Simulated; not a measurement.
# AsS5: the cost of one run

Method: DFT PBE, scalar-relativistic, plane waves, PAW.

### Step 1. The system as given

Symmetry: F-43m, No. 216, cubic system. Conventional cell: a = 8.117 Å, b = 8.117 Å, c = 8.117 Å, α = 90.00°, β = 90.00°, γ = 90.00°. As (site symmetry -43m) has 16 S at 3.37 to 3.51 Å as nearest neighbours. S (site symmetry 3m) is surrounded by 6 S at 2.85 to 2.89 Å. S (site symmetry -43m) has 12 S at 3.36 Å and 4 As at 3.51 Å as nearest neighbours.

Structure file:

```
CELL_PARAMETERS angstrom
0.00000 4.05871 4.05871
4.05871 0.00000 4.05871
4.05871 4.05871 0.00000
ATOMIC_POSITIONS crystal
As 0.00000 0.00000 0.00000
S 0.37605 0.87186 0.37605
S 0.37605 0.37605 0.37605
S 0.75000 0.75000 0.75000
S 0.87186 0.37605 0.37605
S 0.37605 0.37605 0.87186
```

Recipe of the guess: species swapped into a database cell of HoCu5 (F-43m, No. 216), with As on the Ho sites and S on the Cu sites. Lengths come from tabulated atomic sizes and are only a guess.

### Step 2. The guess as it stands, on a coarse mesh

File input.yaml:

```yaml
crystal:
  lattice:
    - [0.0, 4.05871238, 4.05871238]
    - [4.05871238, 0.0, 4.05871238]
    - [4.05871238, 4.05871238, 0.0]
  atoms:
    - { symbol: As, position: [0.0, 0.0, 0.0] }
    - { symbol: S, position: [0.37604715, 0.87185854, 0.37604715] }
    - { symbol: S, position: [0.37604715, 0.37604715, 0.37604715] }
    - { symbol: S, position: [0.75, 0.75, 0.75] }
    - { symbol: S, position: [0.87185854, 0.37604715, 0.37604715] }
    - { symbol: S, position: [0.37604715, 0.37604715, 0.87185854] }
basis:
  ecutwfc: 420
kpoints:
  mp_grid: { grid: [4, 4, 4] }
hamiltonian:
  xc: pbe
scf:
  occupations: { method: gaussian, width: 0.1 }
  lower_state_search: "off"
output:
  forces: true
  stress: true
  eigenvalues: true
```

The run is started by

```
$ dft run input.yaml --threads 1 --pin off --max-ram 2560MiB --backend cpu --events-out ev --progress --plain --runs-dir out
```

Q: Estimate wall time and peak memory on 1 thread of Intel Xeon at 2.70GHz, shared host.

About 2.9 s, with a peak of 0.35 GiB.
